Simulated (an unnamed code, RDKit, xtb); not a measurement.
# C3H5AlClN: ranking a sample of isomers, part 2 of 2

A sample of isomers of C3H5AlClN is drawn. Aim: find which of them has the lowest free energy at 298.15 K, then its properties. The sample is small against all isomers, and the most stable one of this formula need not be in it.

xtb, the unnamed code and PySCF; isolated molecules. Earlier steps stand in the parts before.

### 10 c656c at MP2/def2-TZVPP

Input file input.yaml:

```yaml
basis:
  gaussian: {orbitals: def2-TZVPP}
crystal:
  periodic: [false, false, false]
  atoms:
    - {symbol: C, position_ang: [1.576094, 0.836606, 0.318887]}
    - {symbol: C, position_ang: [-1.714532, 0.658128, 1.406345]}
    - {symbol: C, position_ang: [-1.306181, -0.620609, 1.951965]}
    - {symbol: Al, position_ang: [-0.213089, 1.562066, 0.475181]}
    - {symbol: Cl, position_ang: [-0.730009, 3.437700, -0.352953]}
    - {symbol: N, position_ang: [-0.904429, -1.631254, 2.358632]}
    - {symbol: H, position_ang: [2.303207, 1.476328, 0.848455]}
    - {symbol: H, position_ang: [1.636454, -0.177209, 0.745400]}
    - {symbol: H, position_ang: [1.899216, 0.794614, -0.734992]}
    - {symbol: H, position_ang: [-2.550242, 0.525636, 0.697075]}
    - {symbol: H, position_ang: [-2.090049, 1.317686, 2.208211]}
correlation: {method: mp2, frozen_orbitals: {C: 1, "N": 1, Cl: 5, Al: 5, H: 0}}
magnetization: {spin_polarized: false}
```

The run is started by

```bash
$ dft run input.yaml --threads 2 --pin off --max-ram 5220MiB --events-out events.jsonl --progress --plain --runs-dir runs
```

The program printed:

```text
Warning: RAYON_NUM_THREADS=2 ignored (pool sized by the plan → 2); use --threads N
Functional definition: HF
  name "HF"
  exchange = exact_x
  correlation = 0
1646 factors; integrals over basis functions are off by at most 1.2e-3 eV
mean field evaluation 1: about -23738.5970 eV, gradient 4.2e1 eV
mean field evaluation 2: about -23738.8667 eV, gradient 4.2e1 eV
mean field evaluation 4: about -23743.3294 eV, gradient 6.6e0 eV
mean field evaluation 8: about -23743.4757 eV, gradient 4.4e-1 eV
mean field -23743.47669563 eV, -872.5566746579 hartree, gradient 2.4e-6 eV, S^2 0.000000; 0 other end points of the search recorded, 0 dependent functions left out
14 core orbitals not correlated: weight in the atoms' cores, before any rotation towards them, 1.000 or more for the frozen orbitals, at most 0.000 for the correlated occupied ones
reference -23743.47669563 eV, -872.5566746579 hartree; 16, 16 occupied and 248, 248 virtual orbitals, 1646 factors
second order -25.68000890 eV of doubles, -0.00000000 eV of singles
Total energy: -23769.15670453 eV, -873.5003975785 hartree
```

Run time: 7.8 s. Hardware: 2 threads of Intel Xeon Platinum 8375C at 2.90GHz (Ice Lake), shared host; peak memory 0.73 GiB.

### 11 c656ct at CCSD(T)/def2-SVP

Input file input.yaml:

```yaml
crystal:
  periodic: [false, false, false]
  atoms:
    - symbol: C
      position_ang: [2.074196, 0.437763, 0.058253]
    - symbol: C
      position_ang: [-2.735560, 0.458585, 2.582661]
    - symbol: C
      position_ang: [-1.645293, 1.266233, 2.189785]
    - symbol: Al
      position_ang: [0.343579, 1.303736, -0.068804]
    - symbol: Cl
      position_ang: [-0.231494, 2.417882, -1.770312]
    - symbol: N
      position_ang: [-0.854330, 1.227916, 1.236338]
    - symbol: H
      position_ang: [2.886387, 1.181424, -0.005869]
    - symbol: H
      position_ang: [2.187608, -0.113433, 1.004980]
    - symbol: H
      position_ang: [2.221733, -0.270507, -0.774028]
    - symbol: H
      position_ang: [-3.031352, -0.417940, 1.985257]
    - symbol: H
      position_ang: [-3.309035, 0.688034, 3.483943]
basis:
  gaussian:
    orbitals: def2-SVP
magnetization:
  spin_polarized: true
  initial_magnetization: 2
correlation:
  method: ccsd_t
  frozen_orbitals: {C: 1, "N": 1, Cl: 5, Al: 5, H: 0}
scf:
  omitted_lower_state_checks: [cluster_reference]
```

The run is started by

```bash
$ dft run input.yaml --threads 2 --pin off --max-ram 5220MiB --events-out events.jsonl --progress --plain --runs-dir runs
```

The program printed, cut to the lines that bear on the results:

```text
Warning: RAYON_NUM_THREADS=2 ignored (pool sized by the plan → 2); use --threads N
[... 2 set-up lines as earlier in the session ...]
[...]
1158 factors; integrals over basis functions are off by at most 1.2e-3 eV
[...]
mean field -23730.05290537 eV, -872.0633594646 hartree, gradient 3.4e-6 eV, S^2 2.078277; 0 other end points of the search recorded, 0 dependent functions left out
14 core orbitals not correlated: weight in the atoms' cores, before any rotation towards them, 1.000 or more for the frozen orbitals, at most 0.000 for the correlated occupied ones
reference -23730.05290537 eV, -872.0633594646 hartree; 17, 15 occupied and 86, 88 virtual orbitals, 1158 factors
second order -19.19359293 eV of doubles, -0.00000000 eV of singles
cycle   1  -20.13145763 eV  change   -9.4e-1 eV  update   1.2e-1
[...]
cycle  12  -20.90029724 eV  change   -3.5e-6 eV  update   1.3e-5
perturbative correction -0.67956351 eV, -0.0249734984 hartree
Total energy: -23751.63276611 eV, -872.8564047197 hartree
Checks for a lower state left out: cluster_reference
```

Wall time 35 s (2 threads of Intel Xeon Platinum 8375C at 2.90GHz (Ice Lake), shared host); peak memory 1.3 GiB.

### 12 The ranking

Energies in kcal/mol from c656c; G adds the thermal terms to the CCSD(T)/def2-SVP + MP2/def2-TZVPP - MP2/def2-SVP energy.

| label | SMILES | spin | B3LYP-D3(BJ)/def2-SVP | HF/def2-SVP | MP2/def2-SVP | CCSD(T)/def2-SVP + MP2/def2-TZVPP - MP2/def2-SVP | G | share at equilibrium | T1 |
| --- | --- | --- | --- | --- | --- | --- | --- | --- | --- |
| c656c | [CH3][Al]([Cl])[CH2]C#N | singlet | 0.0 | 0.0 | 0.0 | 0.0 | 0.0 | 100.0 % | 0.012 |
| c761b | [N][C][CH2][AlH]1[CH2][Cl]1 ‡ | singlet | 54.3 | 59.3 | 58.0 | 53.9 | 52.7 | < 0.1 % | 0.013 |
| c656ct | [CH2][C][N][Al]([CH3])[Cl] ‡ | triplet | 47.4 | 35.6 | 63.8 | 56.9 | 55.4 | < 0.1 % | 0.021 |

‡ marks the bonded skeleton alone, with all bonds drawn single: no Lewis structure was assigned that passes a check against the bond lengths.

Lowest found: c656c, `[CH3][Al]([Cl])[CH2]C#N`, a singlet. Bond lengths: C2–C3 1.449 Å, C1–Al4 1.937 Å, C2–Al4 1.985 Å, Al4–Cl5 2.114 Å, C3–N6 1.161 Å, C1–H7 1.104 Å, C1–H8 1.102 Å, C1–H9 1.103 Å, C2–H10 1.104 Å, C2–H11 1.104 Å. Some angles: C2–C3–N6 176.0°, C3–C2–Al4 111.4°, C1–Al4–C2 124.5°, C1–Al4–Cl5 121.8°, C2–Al4–Cl5 113.8°, C3–C2–H10 110.4°, C3–C2–H11 110.5°, Al4–C2–H10 109.0°, Al4–C2–H11 109.0°, Al4–C1–H7 110.7°.

```xyz
11

C     1.5761    0.8366    0.3189
C    -1.7145    0.6581    1.4063
C    -1.3062   -0.6206    1.9520
Al   -0.2131    1.5621    0.4752
Cl   -0.7300    3.4377   -0.3530
N    -0.9044   -1.6313    2.3586
H     2.3032    1.4763    0.8485
H     1.6365   -0.1772    0.7454
H     1.8992    0.7946   -0.7350
H    -2.5502    0.5256    0.6971
H    -2.0900    1.3177    2.2082
```

### 13 Outcome

What follows sums up all 2 parts.

| quantity | value |
| --- | --- |
| lowest structure found | [CH3][Al]([Cl])[CH2]C#N, singlet |
| next finalist | [N][C][CH2][AlH]1[CH2][Cl]1 ‡, singlet, 52.7 kcal/mol higher in G |
| share at equilibrium, among the finalists | 100.0 % |
| funnel | 9 starts, 9 minima at GFN2-xTB, 6 screening runs, 3 relaxed, 3 ranked |

In words: The lowest structure found is `[CH3][Al]([Cl])[CH2]C#N`. The margin of 52.7 kcal/mol over the next finalist is beyond the usual error of the last level; it says nothing of structures that weren't ranked. B3LYP-D3(BJ)/def2-SVP, HF/def2-SVP and MP2/def2-SVP already put its bonding pattern lowest among the structures in one piece. One minimum inside the window was never screened. Lowest found is not proven lowest: the search is finite, and each finalist counts with one conformer. Only 3 drawn patterns were tried, so whole families of isomers are missing, and the result ranks this sample alone. The lowest isomer need not be the one that is made and kept in a bottle, which depends on barriers.

‡ marks the bonded skeleton alone, with all bonds drawn single: no Lewis structure was assigned that passes a check against the bond lengths.
